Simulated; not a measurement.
# Te3Pd: what a guessed cell relaxes into, part 3 of 4

Aim: relax a trial structure of Te3Pd and see where it ends.

DFT PBE, scalar-relativistic, plane waves, PAW.

## (4) Spin check on a coarse mesh

Input file input.yaml:

```yaml
crystal:
  lattice:
    - [5.8974931726, 0.0, 0.0]
    - [0.0, 5.8974931726, 0.0]
    - [0.0, 0.0, 5.8974931726]
  atoms:
    - { symbol: Te, position: [0.25, 0.0, 0.5] }
    - { symbol: Te, position: [0.75, 0.0, 0.5] }
    - { symbol: Te, position: [0.5, 0.25, 0.0] }
    - { symbol: Te, position: [0.5, 0.75, 0.0] }
    - { symbol: Te, position: [0.0, 0.5, 0.25] }
    - { symbol: Te, position: [0.0, 0.5, 0.75] }
    - { symbol: Pd, position: [0.0, 0.0, 0.0], spin: 1.0 }
    - { symbol: Pd, position: [0.5, 0.5, 0.5], spin: 1.0 }
basis:
  ecutwfc: 420
kpoints:
  mp_grid: { grid: [4, 4, 4] }
hamiltonian:
  xc: pbe
scf:
  occupations: { method: gaussian, width: 0.1 }
  lower_state_search: "off"
output:
  forces: true
  stress: true
  eigenvalues: true
  populations: true
magnetization:
  spin_polarized: true
```

Run with:

```
dft run input.yaml --threads 1 --pin off --max-ram 2560MiB --backend cpu --events-out ev --progress --plain --runs-dir out
```

Output, shortened:

```text
[...]
SCF converged after 14 iterations
Magnetization: -0.0000 μB (66.0000 up, 66.0000 down)
Absolute magnetization: 0.0000 μB (∫|ρ↑−ρ↓|, with the PAW one-centre terms)
Spin contamination: 0.0000 ħ² per cell (⟨S²⟩ above its minimum at these occupations)
[...]
Free energy (F): -55822.124879 eV
[...]
E sigma→0 (E₀):  -55822.107997 eV
Entropy (-TS):   -0.033763 eV (-4.220 meV/atom)
Fermi energy:    12.313615 eV
[...]
  P = ⅓ Tr σ = -0.0921 GPa (-0.921 kbar)
--- Band table (eV; the first three rows and the last of 20) ---
[...]
--- Löwdin populations: 8 sites ---
  site symbol       q [e]    m [muB]
     0     Te     16.0529    -0.0000
     1     Te     16.0529    -0.0000
     2     Te     16.0529    -0.0000
     3     Te     16.0529    -0.0000
     4     Te     16.0529    -0.0000
     5     Te     16.0529    -0.0000
     6     Pd     17.4074    -0.0000
     7     Pd     17.4074    -0.0000
  spilling = 0.006572 (of n_electrons = 132.000000)
```

Run time: 29 s. Hardware: 1 thread of AMD EPYC 7B13 (Zen 3), shared host; peak memory 0.67 GiB.

By site:

```tsv
atom	Löwdin electrons
Te1	16.05
Te2	16.05
Te3	16.05
Te4	16.05
Te5	16.05
Te6	16.05
Pd7	17.41
Pd8	17.41
```

The Löwdin counts miss 0.87 of the 132 electrons, which the atomic orbitals do not span, so they are no charges.

The same cell is solved with trial moments on Pd. The largest site moment that stays is 0.00 μB and the cell's total 0.00 μB. The workflow keeps spin only above 0.25 μB on a site, so the next run goes without spin.

## (5) Full relaxation

The end of the coarse run is made exact in the group found at a tolerance of 0.06 Å and reduced to its primitive cell.

Input file input.yaml:

```yaml
crystal:
  lattice:
    - [5.8974931726, 0.0, 0.0]
    - [0.0, 5.8974931726, 0.0]
    - [0.0, 0.0, 5.8974931726]
  atoms:
    - { symbol: Te, position: [0.25, 0.0, 0.5] }
    - { symbol: Te, position: [0.75, 0.0, 0.5] }
    - { symbol: Te, position: [0.5, 0.25, 0.0] }
    - { symbol: Te, position: [0.5, 0.75, 0.0] }
    - { symbol: Te, position: [0.0, 0.5, 0.25] }
    - { symbol: Te, position: [0.0, 0.5, 0.75] }
    - { symbol: Pd, position: [0.0, 0.0, 0.0] }
    - { symbol: Pd, position: [0.5, 0.5, 0.5] }
basis:
  ecutwfc: 420
kpoints:
  mp_grid: { grid: [6, 6, 6] }
hamiltonian:
  xc: pbe
scf:
  occupations: { method: gaussian, width: 0.1 }
output:
  forces: true
  stress: true
  eigenvalues: true
relax:
  adjacent_minimum: "off"
  f_tol: 0.01
  max_steps: 80
  cell: { stress_tol: 0.05 }
```

Run with:

```
dft run input.yaml --threads 1 --pin off --max-ram 2560MiB --backend cpu --events-out ev --progress --plain --runs-dir out
```

Output:

```text
Warning: RAYON_NUM_THREADS=1 ignored (pool sized by the plan → 1); use --threads N
Engine: dft, x86_64-unknown-linux-gnu
Pseudopotentials: kind: paw
Pseudopotential: Te, paw, valence charge 16, recommended cutoff 420 eV (normal), Te.paw
Pseudopotential: Pd, paw, valence charge 18, recommended cutoff 420 eV (normal), Pd.paw
Functional definition: PBE
  parameter kappa = 0.804
  parameter beta = 0.06672455060314922
  exchange = pbe_x(kappa = kappa, mu = beta*pi^2/3)
  correlation = pbe_c(beta = beta)
Crystal: 8 atoms, lattice volume = 205.117 Å³
Basis set: ecut = 420 eV, 3959 PW (Γ), exchange–correlation on 80×80×80 points (8 copies of the dense FFT grid, shifted against one another)
Bands: 80, of which v1, the nominal top of the filled ones, is band 66 counted from 1 (65 counted from 0)
Symmetry: 48 space group operations
Space group: Pm-3n (ITA 223), of the structure as read, at distance tolerance 5.9e-5 Å
k-points: 20 of 216
Non-local potential: Te, projectors of the file, l = 0: 2, l = 1: 2, l = 2: 2, l = 3: 2
Non-local potential: Pd, projectors of the file, l = 0: 2, l = 1: 2, l = 2: 2, l = 3: 1
PAW form: soft (Blöchl's): semilocal exchange-correlation on the pseudo side does not see the compensation charge
PAW one-centre angular grid: Te, 590 points (default); XC on 64 Gauss nodes
PAW one-centre angular grid: Pd, 590 points (default); XC on 64 Gauss nodes
Initial density: superposition of atomic densities (neutral atoms: chi_scale 0, normalization atom), corrected by the library's trained network
Initial wavefunctions: pseudopotential atomic-orbital guess
Functional: x = pbe(κ = 0.804, μ = 0.2195149727645171), c = pbe(β = 0.06672455060314922)
SCF iter   1: F=—  HF=-55821.978349 eV  |F-HF|=—  |Δ(HF+E_count)|=         —  Δρ=4.49e-3  dr2=5.61e-2  ethr=1.77e-3  ⟨swp⟩=7.1  Hψ=6229  notcnv=0  defer=27
preconditioner: auto → Kerker (q_TF=auto, 2.535 Å⁻¹)  [metal: Δε(μ)=0.054 eV  Ē_g=7.827 eV  σ=0.100 eV  W_gap=0.29  n_scr=56 (ndim 8)  ℏωp=19.4 eV  f_vac=0.000  D(μ)=6.72/eV (n_scr^D=56)]
SCF iter   2: F=—  HF=-55821.972221 eV  |F-HF|=—  |Δ(HF+E_count)|=   6.13e-3  Δρ=1.83e-3  dr2=9.11e-3  ethr=4.25e-5  ⟨swp⟩=2.0  Hψ=2111  notcnv=0  defer=31
SCF iter   3: F=—  HF=-55821.971397 eV  |F-HF|=—  |Δ(HF+E_count)|=   8.24e-4  Δρ=5.06e-4  dr2=5.92e-4  ethr=6.90e-6  ⟨swp⟩=2.0  Hψ=1673  notcnv=0  defer=31
SCF iter   4: F=—  HF=-55821.971377 eV  |F-HF|=—  |Δ(HF+E_count)|=   2.06e-5  Δρ=1.03e-4  dr2=4.56e-5  ethr=4.49e-7  ⟨swp⟩=2.1  Hψ=2014  notcnv=0  defer=31
SCF iter   5: F=—  HF=-55821.971130 eV  |F-HF|=—  |Δ(HF+E_count)|=   2.46e-4  Δρ=3.77e-5  dr2=6.87e-6  ethr=3.45e-8  ⟨swp⟩=2.5  Hψ=2090  notcnv=0  defer=31
SCF iter   6: F=—  HF=-55821.971130 eV  |F-HF|=—  |Δ(HF+E_count)|=   7.31e-7  Δρ=8.36e-6  dr2=2.83e-7  ethr=5.21e-9  ⟨swp⟩=2.7  Hψ=2037  notcnv=0  defer=31
SCF iter   7: F=-55821.971129 eV  HF=-55821.971129 eV  |F-HF|=3.25e-9  |Δ(HF+E_count)|=   8.01e-8  Δρ=2.20e-6  dr2=1.39e-8  ethr=7.58e-11  ⟨swp⟩=11.3  Hψ=7272  notcnv=0
SCF 1 converged in 7 iterations: F = -55821.971129 eV  dr2 = 1.39e-8
relax step   1: F+E_penalty+E_count = -55821.97112948 eV  Δ(F+E_penalty+E_count) = +0.000e0 eV  max|allowed force component| = 2.132e-18 eV/Å  Δτ_max = 0.0000 Å  P = -0.167 GPa  Ω = 205.117 Å³  (7 SCF iters, dr2 threshold 1.00e-7 eV, accepted)
Crystal: 8 atoms, lattice volume = 204.184 Å³
Basis set: ecut = 420 eV, 3911 PW (Γ), exchange–correlation on 80×80×80 points (8 copies of the dense FFT grid, shifted against one another)
Initial density: handed on by an earlier stage of this run
Initial wavefunctions: those handed on with the density
iter 1 solved again at ethr=5.56e-7 eV; its pass at ethr=3.10e-3 eV (dr2=7.34e-4 eV) is discarded
SCF iter   1: F=—  HF=-55821.971827 eV  |F-HF|=—  |Δ(HF+E_count)|=         —  Δρ=4.59e-4  dr2=9.00e-4  ethr=5.56e-7  ⟨swp⟩=2.0  Hψ=6427  notcnv=0
preconditioner: auto → Kerker (q_TF=auto, 2.537 Å⁻¹)  [metal: Δε(μ)=0.046 eV  Ē_g=7.829 eV  σ=0.100 eV  W_gap=0.25  n_scr=56 (ndim 8)  ℏωp=19.4 eV  f_vac=0.000  D(μ)=7.02/eV (n_scr^D=56)]
SCF iter   2: F=—  HF=-55821.971748 eV  |F-HF|=—  |Δ(HF+E_count)|=   7.87e-5  Δρ=1.99e-4  dr2=2.09e-4  ethr=5.56e-7  ⟨swp⟩=1.1  Hψ=1603  notcnv=0
SCF iter   3: F=—  HF=-55821.971721 eV  |F-HF|=—  |Δ(HF+E_count)|=   2.70e-5  Δρ=4.87e-5  dr2=1.51e-5  ethr=1.58e-7  ⟨swp⟩=1.1  Hψ=1603  notcnv=0
SCF iter   4: F=—  HF=-55821.971479 eV  |F-HF|=—  |Δ(HF+E_count)|=   2.42e-4  Δρ=1.36e-5  dr2=3.70e-7  ethr=1.14e-8  ⟨swp⟩=2.0  Hψ=1849  notcnv=0
iter 5 did not close the SCF: its close was put off for the readings that it lacked (scf_convergence_deferred on its scf_iter line)
SCF iter   5: F=-55821.971479 eV  HF=-55821.971479 eV  |F-HF|=3.78e-8  |Δ(HF+E_count)|=   8.91e-8  Δρ=3.71e-6  dr2=4.66e-8  ethr=2.80e-10  ⟨swp⟩=2.0  Hψ=2897  notcnv=0
SCF iter   6: F=-55821.971479 eV  HF=-55821.971479 eV  |F-HF|=2.02e-9  |Δ(HF+E_count)|=   5.08e-9  Δρ=1.11e-6  dr2=4.04e-9  ethr=3.53e-11  ⟨swp⟩=3.6  Hψ=6270  notcnv=0
SCF 2 converged in 6 iterations: F = -55821.971479 eV  dr2 = 4.04e-9
relax step   2: F+E_penalty+E_count = -55821.97147899 eV  Δ(F+E_penalty+E_count) = -3.495e-4 eV  max|allowed force component| = 4.987e-18 eV/Å  Δτ_max = 0.0000 Å  P = +0.114 GPa  Ω = 204.184 Å³  energy of the carried Pulay correction = +1.926e-4 eV  (6 SCF iters, dr2 threshold 6.93e-8 eV, accepted)
Crystal: 8 atoms, lattice volume = 204.562 Å³
iter 1 solved again at ethr=8.77e-8 eV; its pass at ethr=3.10e-3 eV (dr2=1.16e-4 eV) is discarded
SCF iter   1: F=—  HF=-55821.971785 eV  |F-HF|=—  |Δ(HF+E_count)|=         —  Δρ=1.85e-4  dr2=1.46e-4  ethr=8.77e-8  ⟨swp⟩=2.0  Hψ=6353  notcnv=0
preconditioner: auto → Kerker (q_TF=auto, 2.536 Å⁻¹)  [metal: Δε(μ)=0.048 eV  Ē_g=7.824 eV  σ=0.100 eV  W_gap=0.26  n_scr=56 (ndim 8)  ℏωp=19.4 eV  f_vac=0.000  D(μ)=6.97/eV (n_scr^D=56)]
SCF iter   2: F=—  HF=-55821.971781 eV  |F-HF|=—  |Δ(HF+E_count)|=   4.46e-6  Δρ=8.00e-5  dr2=3.38e-5  ethr=8.77e-8  ⟨swp⟩=1.1  Hψ=1603  notcnv=0
SCF iter   3: F=—  HF=-55821.971531 eV  |F-HF|=—  |Δ(HF+E_count)|=   2.49e-4  Δρ=1.96e-5  dr2=2.41e-6  ethr=2.56e-8  ⟨swp⟩=1.1  Hψ=1603  notcnv=0
SCF iter   4: F=—  HF=-55821.971534 eV  |F-HF|=—  |Δ(HF+E_count)|=   2.80e-6  Δρ=5.39e-6  dr2=5.68e-8  ethr=1.83e-9  ⟨swp⟩=2.0  Hψ=1847  notcnv=0
iter 5 did not close the SCF: its close was put off for the readings that it lacked (scf_convergence_deferred on its scf_iter line)
SCF iter   5: F=-55821.971534 eV  HF=-55821.971534 eV  |F-HF|=6.24e-9  |Δ(HF+E_count)|=   1.38e-8  Δρ=1.48e-6  dr2=7.48e-9  ethr=4.30e-11  ⟨swp⟩=2.0  Hψ=2896  notcnv=0
SCF iter   6: F=-55821.971534 eV  HF=-55821.971534 eV  |F-HF|=3.78e-10  |Δ(HF+E_count)|=  9.02e-10  Δρ=4.67e-7  dr2=7.16e-10  ethr=5.66e-12  ⟨swp⟩=3.1  Hψ=6003  notcnv=0
SCF 3 converged in 6 iterations: F = -55821.971534 eV  dr2 = 7.16e-10
relax step   3: F+E_penalty+E_count = -55821.97153428 eV  Δ(F+E_penalty+E_count) = -5.529e-5 eV  max|allowed force component| = 5.023e-18 eV/Å  Δτ_max = 0.0000 Å  P = -0.001 GPa  Ω = 204.562 Å³  energy of the carried Pulay correction = +1.145e-4 eV  (6 SCF iters, dr2 threshold 3.24e-8 eV, accepted)
Initial wavefunctions: pseudopotential atomic-orbital guess (no wavefunctions were taken with the density)
iter 1 solved again at ethr=8.51e-8 eV; its pass at ethr=3.10e-3 eV (dr2=1.12e-4 eV) is discarded
SCF iter   1: F=—  HF=-55821.971643 eV  |F-HF|=—  |Δ(HF+E_count)|=         —  Δρ=4.09e-6  dr2=6.56e-9  ethr=8.51e-8  ⟨swp⟩=3.9  Hψ=10375  notcnv=0
eigensolver tolerance schedule: the retry pair's looser diagonalisation over-reported the residual by 17111.96 of it (diagonalisation noise at 0.89 of the residual, at the tolerance the schedule requests for it); recorded, not acted on — ethr = c·dr2/N_el stays at c = 1.0e-1
preconditioner: auto → Kerker (q_TF=auto, 2.536 Å⁻¹)  [metal: Δε(μ)=0.047 eV  Ē_g=7.823 eV  σ=0.100 eV  W_gap=0.26  n_scr=56 (ndim 8)  ℏωp=19.4 eV  f_vac=0.000  D(μ)=6.99/eV (n_scr^D=56)]
SCF iter   2: F=—  HF=-55821.971407 eV  |F-HF|=—  |Δ(HF+E_count)|=   2.36e-4  Δρ=1.99e-6  dr2=1.57e-9  ethr=4.97e-12  ⟨swp⟩=3.8  Hψ=4345  notcnv=0
SCF iter   3: F=—  HF=-55821.971407 eV  |F-HF|=—  |Δ(HF+E_count)|=   1.77e-9  Δρ=4.77e-7  dr2=2.39e-10  ethr=1.19e-12  ⟨swp⟩=2.0  Hψ=2764  notcnv=0
iter 4 did not close the SCF: its close was put off for the readings that it lacked (scf_convergence_deferred on its scf_iter line)
SCF iter   4: F=-55821.971407 eV  HF=-55821.971407 eV  |F-HF|=2.91e-11  |Δ(HF+E_count)|=  5.82e-11  Δρ=1.70e-7  dr2=4.70e-11  ethr=1.00e-12  ⟨swp⟩=1.0  Hψ=1600  notcnv=0
iter 5 did not close the SCF: its close was put off for the readings that it lacked (scf_convergence_deferred on its scf_iter line)
SCF iter   5: F=-55821.971407 eV  HF=-55821.971407 eV  |F-HF|=1.46e-11  |Δ(HF+E_count)|=    0.00e0  Δρ=3.14e-8  dr2=3.52e-12  ethr=1.00e-12  ⟨swp⟩=1.0  Hψ=1600  notcnv=0
iter 6 did not close the SCF: its close was put off for the readings that it lacked (scf_convergence_deferred on its scf_iter line)
SCF iter   6: F=-55821.971407 eV  HF=-55821.971407 eV  |F-HF|=1.46e-11  |Δ(HF+E_count)|=  1.46e-11  Δρ=8.29e-9  dr2=3.07e-13  ethr=1.00e-12  ⟨swp⟩=1.0  Hψ=1600  notcnv=0
iter 7 did not close the SCF: its close was put off for the readings that it lacked (scf_convergence_deferred on its scf_iter line)
SCF iter   7: F=-55821.971407 eV  HF=-55821.971407 eV  |F-HF|=1.46e-11  |Δ(HF+E_count)|=  1.46e-11  Δρ=1.64e-9  dr2=5.55e-15  ethr=1.00e-12  ⟨swp⟩=1.0  Hψ=1600  notcnv=0
SCF iter   8: F=-55821.971407 eV  HF=-55821.971407 eV  |F-HF|=0.00e0  |Δ(HF+E_count)|=    0.00e0  Δρ=3.59e-10  dr2=1.61e-16  ethr=1.00e-12  ⟨swp⟩=3.4  Hψ=4329  notcnv=0
SCF 4 converged in 8 iterations: F = -55821.971407 eV  dr2 = 1.61e-16
relax step   4: F+E_penalty+E_count = -55821.97140720 eV  Δ(F+E_penalty+E_count) = +1.271e-4 eV  max|allowed force component| = 4.770e-18 eV/Å  Δτ_max = 0.0000 Å  P = -0.000 GPa  Ω = 204.562 Å³  stress off target by 1.31e-4 GPa  SCF on the basis re-selected at this cell (its energy is not comparable with the rows above)  (8 SCF iters)
basis re-selected at this cell: Δ(F+E_penalty+E_count) = +1.271e-4 eV, ΔP = +0.000 GPa vs the last step (what re-selecting the basis moved, of the pressure what is left beyond the Pulay correction that the steps carried, after the strain that the cell walked since its last selection, with what the two solves' SCF thresholds leave and, on support functions, any second-order correction that the steps lacked; it is no measure of the basis error at this ecutwfc). This SCF's stress stands 1.31e-4 GPa from its target on what of the cell is left free (relax.cell.stress_tol is 5.00e-2 GPa) and its largest allowed force component is 4.77e-18 eV/Å (relax.f_tol is 1.00e-2 eV/Å): within both
SCF converged after 8 iterations
Free energy (F): -55821.971407 eV
Harris-Foulkes:  -55821.971407 eV  (|F-HF|=0.00e0)
Internal energy: -55821.936476 eV  (E = F + TS)
E sigma→0 (E₀):  -55821.953942 eV
Entropy (-TS):   -0.034931 eV (-4.366 meV/atom)
Fermi energy:    12.442561 eV
--- Per-component energies (eV) ---
  E_band       = -1798.447559
  E_kinetic    = 2110.180458
  E_local      = -10684.737778  (includes V_loc(G=0)·N_el)
  E_nonlocal   = -1422.801523
  E_hartree    = 6090.687366
  E_xc         = -1079.637448
  E_vxc        = -1043.129310  (∫ρ·V_xc dr)
  E_paw        = -35475.607854  (= ΣΔE_a)
  E_vpaw       = -2939.333260  (= ΣTr[D̂ρ^β])
  E_aug_tail   = -0.000876  (compensation charges beyond the density's cutoff)
  E_ewald      = -15360.018821
  E_smearing   = -0.034931  (= −TS)
  E_closure    = -0.000000  (closes the sum)
  Σ components = -55821.971407   (vs F -55821.971407, Δ=0.00e0)
--- Forces (eV/Å), atoms counted from 1 ---
  atom   1  Te    -0.00000000     0.00000000    -0.00000000
  atom   2  Te     0.00000000     0.00000000     0.00000000
  atom   3  Te    -0.00000000     0.00000000    -0.00000000
  atom   4  Te     0.00000000     0.00000000     0.00000000
  atom   5  Te     0.00000000    -0.00000000    -0.00000000
  atom   6  Te    -0.00000000     0.00000000     0.00000000
  atom   7  Pd     0.00000000    -0.00000000     0.00000000
  atom   8  Pd     0.00000000    -0.00000000     0.00000000
  max |Σ_I F_I| component: 4.34e-18 eV/Å
--- Stress (GPa, compression-positive) ---
       -0.000131      -0.000000      -0.000000
       -0.000000      -0.000131      -0.000000
        0.000000      -0.000000      -0.000131
  P = ⅓ Tr σ = -0.0001 GPa (-0.001 kbar)
--- Band table (eV; the first three rows and the last of 20) ---
  k-point 0: bands = ["-71.2333", "-71.2333", "-37.0086", "-37.0086", "-37.0086", "-37.0086", "-37.0086", "-37.0086", "-25.2508", "-25.2481", "-25.2481", "-25.1744", "-25.1744", "-25.1744", "-25.1629", "-25.1629", "-25.1629", "-25.1279", "-25.1279", "-25.1279", "-25.1261", "-25.1261", "-25.1261", "-25.1020", "-25.1020", "-25.1020", "-25.0956", "-25.0882", "-25.0882", "-25.0876", "-25.0876", "-25.0876", "-25.0846", "-25.0829", "-25.0829", "-25.0829", "-25.0787", "-25.0787", "-1.6189", "0.2909", "0.2909", "2.4208", "2.4208", "2.4208", "6.3907", "6.3907", "6.9320", "7.4684", "7.4684", "7.4684", "8.9093", "8.9093", "8.9093", "9.9993", "9.9993", "9.9993", "10.6242", "10.6242", "10.8327", "10.8327", "10.8848", "10.8848", "10.8848", "12.1855", "12.1855", "12.1855", "13.0525", "13.0525", "13.0525", "13.5325", "13.7545", "16.2655", "16.2655", "16.2655", "16.3542", "16.3542", "16.3542", "17.8195", "18.6713", "18.6713"]
  k-point 1: bands = ["-71.2333", "-71.2333", "-37.0086", "-37.0086", "-37.0086", "-37.0086", "-37.0086", "-37.0086", "-25.2499", "-25.2482", "-25.2391", "-25.1737", "-25.1730", "-25.1730", "-25.1638", "-25.1616", "-25.1616", "-25.1300", "-25.1300", "-25.1278", "-25.1267", "-25.1267", "-25.1262", "-25.1119", "-25.1022", "-25.1022", "-25.0950", "-25.0880", "-25.0880", "-25.0880", "-25.0880", "-25.0879", "-25.0846", "-25.0831", "-25.0824", "-25.0824", "-25.0789", "-25.0789", "-1.5221", "0.1191", "0.3849", "2.1638", "2.4306", "2.4306", "6.2910", "6.4015", "7.2759", "7.3252", "7.3252", "8.0370", "8.9798", "9.1144", "9.1144", "9.9294", "9.9533", "10.0405", "10.0405", "10.6422", "10.7237", "10.7695", "10.7695", "10.8325", "11.2810", "12.2024", "12.4054", "12.4054", "12.6603", "12.6603", "12.9072", "13.5073", "14.1190", "15.1184", "16.3160", "16.3160", "16.8912", "16.8912", "17.0500", "17.6312", "18.2382", "18.6588"]
  k-point 2: bands = ["-71.2333", "-71.2333", "-37.0086", "-37.0086", "-37.0086", "-37.0086", "-37.0086", "-37.0086", "-25.2495", "-25.2485", "-25.2124", "-25.1718", "-25.1708", "-25.1708", "-25.1660", "-25.1563", "-25.1563", "-25.1388", "-25.1372", "-25.1372", "-25.1275", "-25.1267", "-25.1267", "-25.1266", "-25.1027", "-25.1027", "-25.0932", "-25.0891", "-25.0886", "-25.0886", "-25.0877", "-25.0877", "-25.0845", "-25.0837", "-25.0816", "-25.0816", "-25.0793", "-25.0791", "-1.2411", "-0.3084", "0.6599", "1.6314", "2.4507", "2.4507", "6.1882", "6.3851", "7.0993", "7.0993", "8.2690", "9.0287", "9.1765", "9.2339", "9.4949", "9.4949", "9.7310", "10.1725", "10.1725", "10.5731", "10.5731", "10.6639", "10.7565", "10.9325", "11.3419", "11.9542", "11.9542", "12.2632", "12.6249", "12.8395", "12.8395", "13.0143", "13.3618", "14.8604", "16.3592", "16.3592", "16.7029", "17.9625", "17.9625", "18.5113", "18.6512", "18.6512"]
  k-point 19: bands = ["-71.2333", "-71.2333", "-37.0086", "-37.0086", "-37.0086", "-37.0086", "-37.0086", "-37.0086", "-25.1759", "-25.1759", "-25.1759", "-25.1759", "-25.1759", "-25.1759", "-25.1496", "-25.1496", "-25.1496", "-25.1496", "-25.1481", "-25.1481", "-25.1481", "-25.1481", "-25.1481", "-25.1481", "-25.1439", "-25.1439", "-25.0888", "-25.0888", "-25.0888", "-25.0888", "-25.0888", "-25.0888", "-25.0820", "-25.0820", "-25.0820", "-25.0820", "-25.0820", "-25.0820", "0.5612", "0.5612", "0.5612", "0.5612", "0.5612", "0.5612", "6.6187", "6.6187", "9.5952", "9.5952", "9.5952", "9.5952", "9.9134", "9.9134", "9.9134", "9.9134", "9.9134", "9.9134", "10.0440", "10.0440", "10.0440", "10.0440", "10.0440", "10.0440", "11.9455", "11.9455", "11.9455", "11.9455", "11.9455", "11.9455", "12.9883", "12.9883", "12.9883", "12.9883", "16.3721", "16.3721", "16.9647", "16.9647", "16.9647", "16.9647", "16.9647", "16.9647"]
--- Relaxed structure (3 steps of the walk, 3 accepted, 1 SCFs on fresh bases) ---
  F+E_penalty+E_count = -55821.97140720 eV   max|allowed force component| = 4.770e-18 eV/Å   (the final SCF, on the basis selected at the relaxed cell)
  cell:  # Å, volume = 204.5621 Å³
    - [5.8921672135994925, 1.6049416203226964e-34, -2.5679065925163143e-34]
    - [1.6049416203226964e-34, 5.8921672135994925, 0.0]
    - [-2.5679065925163143e-34, 0.0, 5.8921672135994925]
  atoms:
    - { symbol: Te, position: [0.25, 2.2967096657279386e-35, 0.5] }
    - { symbol: Te, position: [0.75, -1.78538481073366e-35, 0.5] }
    - { symbol: Te, position: [0.5, 0.25, -5.033520142199393e-36] }
    - { symbol: Te, position: [0.5, 0.75, 3.130668810723803e-36] }
    - { symbol: Te, position: [6.11516887391806e-36, 0.5, 0.25] }
    - { symbol: Te, position: [2.033074397456466e-36, 0.5, 0.75] }
    - { symbol: Pd, position: [1.3288067957231464e-38, -2.1632974634373303e-36, -2.5247329118740355e-36] }
    - { symbol: Pd, position: [0.5, 0.5, 0.5] }
```

Wall time 71 s (1 thread of AMD EPYC 7B13 (Zen 3), shared host); peak memory 0.64 GiB.

Step by step:

| step | energy from step 1 (eV/cell) | largest force component (eV/Å) | pressure (GPa) | volume (Å³) |
| --- | --- | --- | --- | --- |
| 1 | 0.0000 | 0.0000 | -0.17 | 205.12 |
| 2 | -0.0004 | 0.0000 | 0.11 | 204.18 |
| 3 | -0.0004 | 0.0000 | 0.00 | 204.56 |
| 4 | -0.0003 | 0.0000 | 0.00 | 204.56 |

Step 1 is the start. Step 4 repeats the geometry before it on a plane-wave basis chosen anew for that cell, so its energy need not be comparable with the rows above.

|  | before | after | change |
| --- | --- | --- | --- |
| a (Å) | 5.897 | 5.892 | -0.1 % |
| b (Å) | 5.897 | 5.892 | -0.1 % |
| c (Å) | 5.897 | 5.892 | -0.1 % |
| volume (Å³/atom) | 25.64 | 25.57 | -0.3 % |
| shortest distance (Å) | 2.949 | 2.946 | -0.1 % |
| space group (0.01 Å) | Pm-3n | Pm-3n | same |

The run keeps the 48 symmetry operations of the start, so it could not have lowered the symmetry.

(Continued in part 4 of 4.)
